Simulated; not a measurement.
# Au4I: from a guess to a relaxed structure, part 2 of 2

Aim: relax a trial structure of Au4I and see where it ends.

DFT PBE, scalar-relativistic, plane waves, PAW.

## Step 4: Full relaxation

The end of the coarse run is made exact in the group found at a tolerance of 0.06 Å and reduced to its primitive cell.

input.yaml reads:

```yaml
crystal:
  lattice:
    - [5.0455993883, 0.0, 0.0]
    - [0.0, 5.0455993883, 0.0]
    - [0.0, 0.0, 5.0455993883]
  atoms:
    - { symbol: Au, position: [0.3069648333, 0.3069648333, 0.3069648333] }
    - { symbol: Au, position: [0.6930351667, 0.6930351667, 0.3069648333] }
    - { symbol: Au, position: [0.6930351667, 0.3069648333, 0.6930351667] }
    - { symbol: Au, position: [0.3069648333, 0.6930351667, 0.6930351667] }
    - { symbol: I, position: [0.0, 0.0, 0.0] }
basis:
  ecutwfc: 420
kpoints:
  mp_grid: { grid: [8, 8, 8] }
hamiltonian:
  xc: pbe
scf:
  occupations: { method: gaussian, width: 0.1 }
output:
  forces: true
  stress: true
  eigenvalues: true
relax:
  adjacent_minimum: "off"
  f_tol: 0.01
  max_steps: 80
  cell: { stress_tol: 0.05 }
```

Started as:

```
> dft run input.yaml --threads 1 --pin off --max-ram 2048MiB --backend cpu --events-out ev --progress --plain --runs-dir out
```

The program printed, shortened:

```text
Warning: RAYON_NUM_THREADS=1 ignored (pool sized by the plan → 1); use --threads N
[...]
Pseudopotentials: kind: paw
Pseudopotential: Au, paw, valence charge 19, recommended cutoff 420 eV (normal), Au.paw
Pseudopotential: I, paw, valence charge 17, recommended cutoff 420 eV (normal), I.paw
Functional definition: PBE
[...]
Crystal: 5 atoms, lattice volume = 128.451 Å³
Basis set: ecut = 420 eV, 2517 PW (Γ), exchange–correlation on 72×72×72 points (8 copies of the dense FFT grid, shifted against one another)
Bands: 56, of which v1, the nominal top of the filled ones, is band 47 counted from 1 (46 counted from 0)
Symmetry: 24 space group operations
Space group: P-43m (ITA 215), of the structure as read, at distance tolerance 5.0e-5 Å
k-points: 35 of 512 (time reversal used)
[...]
       -0.000000      -0.000000      -0.021190
  P = ⅓ Tr σ = -0.0212 GPa (-0.212 kbar)
--- Band table (eV; the first three rows and the last of 35) ---
[...]
--- Relaxed structure (3 steps of the walk, 2 accepted, 1 SCFs on fresh bases) ---
  F+E_penalty+E_count = -60108.58674931 eV   max|allowed force component| = 8.573e-4 eV/Å   (the final SCF, on the basis selected at the relaxed cell)
  cell:  # Å, volume = 127.5417 Å³
    - [5.033662826669046, 2.5679065925163143e-34, -1.2839532962581572e-34]
    - [0.0, 5.033662826669046, 4.4135894558874153e-35]
    - [1.2839532962581572e-34, 4.4135894558874153e-35, 5.033662826669046]
  atoms:
    - { symbol: Au, position: [0.30689115213061224, 0.30689115213061224, 0.30689115213061224] }
    - { symbol: Au, position: [0.6931088478693879, 0.6931088478693879, 0.30689115213061224] }
    - { symbol: Au, position: [0.6931088478693879, 0.30689115213061224, 0.6931088478693879] }
    - { symbol: Au, position: [0.30689115213061224, 0.6931088478693879, 0.6931088478693879] }
    - { symbol: I, position: [2.14880748360572e-21, -1.0178796986819487e-34, 9.055679078826712e-72] }
```

Wall time 1.9 min (1 thread of Arm Neoverse V1, shared host); peak memory 0.47 GiB.

Step by step:

| step | energy from step 1 (eV/cell) | largest force component (eV/Å) | pressure (GPa) | volume (Å³) |
| --- | --- | --- | --- | --- |
| 1 | 0.0000 | 0.0139 | -0.45 | 128.45 |
| 2 | -0.0003 | 0.0366 | 0.49 | 126.59 |
| 3 | -0.0015 | 0.0008 | -0.02 | 127.54 |
| 4 | -0.0013 | 0.0009 | -0.02 | 127.54 |

Step 1 is the start. Step 4 repeats the geometry before it on a plane-wave basis chosen anew for that cell, so its energy need not be comparable with the rows above. Step 2 was tried and not accepted.

|  | before | after | change |
| --- | --- | --- | --- |
| a (Å) | 5.046 | 5.034 | -0.2 % |
| b (Å) | 5.046 | 5.034 | -0.2 % |
| c (Å) | 5.046 | 5.034 | -0.2 % |
| volume (Å³/atom) | 25.69 | 25.51 | -0.7 % |
| shortest distance (Å) | 2.683 | 2.676 | -0.3 % |
| space group (0.01 Å) | P-43m | P-43m | same |

The run keeps the 24 symmetry operations of the start, so it could not have lowered the symmetry.

## Step 5: Changed: occupations.width 0.15, accuracy low, ecutwfc left out

input.yaml, as its differences from that of step 4:

```diff
@@ -11,4 +11,2 @@
     - { symbol: I, position: [0.0, 0.0, 0.0] }
-basis:
-  ecutwfc: 420
 kpoints:
@@ -18,7 +16,7 @@
 scf:
-  occupations: { method: gaussian, width: 0.1 }
+  occupations: { method: gaussian, width: 0.15 }
 output:
   forces: true
+  eigenvalues: true
   stress: true
-  eigenvalues: true
 relax:
@@ -28 +26,2 @@
   cell: { stress_tol: 0.05 }
+accuracy: low
```

Started as:

```
> dft run input.yaml --threads 1 --pin off --max-ram 2048MiB --backend cpu --events-out ev --progress --plain --runs-dir out
```

The program printed, shortened:

```text
Warning: RAYON_NUM_THREADS=1 ignored (pool sized by the plan → 1); use --threads N
[...]
[... 4 set-up lines as earlier in the session ...]
[...]
Crystal: 5 atoms, lattice volume = 128.451 Å³
Basis set: ecut = 420 eV, 2517 PW (Γ), exchange–correlation on 72×72×72 points (8 copies of the dense FFT grid, shifted against one another)
Bands: 56, of which v1, the nominal top of the filled ones, is band 47 counted from 1 (46 counted from 0)
[... 2 set-up lines as earlier in the session ...]
k-points: 35 of 512 (time reversal used)
[...]
        0.000000      -0.000000      -0.021703
  P = ⅓ Tr σ = -0.0217 GPa (-0.217 kbar)
--- Band table (eV; the first three rows and the last of 35) ---
[...]
--- Relaxed structure (3 steps of the walk, 2 accepted, 1 SCFs on fresh bases) ---
  F+E_penalty+E_count = -60108.59464953 eV   max|allowed force component| = 8.305e-4 eV/Å   (the final SCF, on the basis selected at the relaxed cell)
  cell:  # Å, volume = 127.5531 Å³
    - [5.033811656953832, -8.024708101613482e-36, -4.49383653690355e-34]
    - [-1.6049416203226965e-35, 5.033811656953832, 8.345696425678021e-34]
    - [-3.209883240645393e-34, 8.345696425678021e-34, 5.033811656953832]
  atoms:
    - { symbol: Au, position: [0.3068974546989864, 0.3068974546989864, 0.3068974546989864] }
    - { symbol: Au, position: [0.6931025453010136, 0.6931025453010136, 0.3068974546989864] }
    - { symbol: Au, position: [0.6931025453010136, 0.3068974546989864, 0.6931025453010136] }
    - { symbol: Au, position: [0.3068974546989864, 0.6931025453010136, 0.6931025453010136] }
    - { symbol: I, position: [2.5446992467048716e-35, 2.1488074836055615e-21, -2.5446992467048717e-36] }
```

Wall time 1.9 min (1 thread of Arm Neoverse V1, shared host); peak memory 0.46 GiB.

```csv
run,ending,energy change,pressure (GPa),gap (eV),force (eV/Å),cycles,time
step 4,converged,0,0.0,0.00,0.00,-,1.9 min
variant,converged,0.0 meV/atom (σ→0),0.0,0.00,0.00,-,1.9 min
```

Changing the smearing leaves the energy as it was (0.0 meV/atom).

## Step 6: Summary of results

The summary covers parts 1 to 2. Changes of volume or cell count from the first structure of part 1.

| quantity | value |
| --- | --- |
| symmetry at the end (tolerance 0.05 Å) | space group P-43m (No. 215) |
| conventional cell | a = 5.034 Å, b = 5.034 Å, c = 5.034 Å, α = 90.00°, β = 90.00°, γ = 90.00° |
| volume | 25.51 Å³/atom |
| energy over the elements | +0.33 eV/atom |
| gap on the mesh | none (metal) |

**Reading.** The space group P-43m (No. 215) is kept, and the volume per atom shrinks by 42.9 % from the first guess. The formation energy is positive, so the separate elements lie lower. No finished test with a distortion of lower symmetry is shown, so the end may be a saddle point. Spin-orbit coupling is left out for Au, I. The final runs have no spin polarisation, so no magnetic state was tried and one may lie lower.
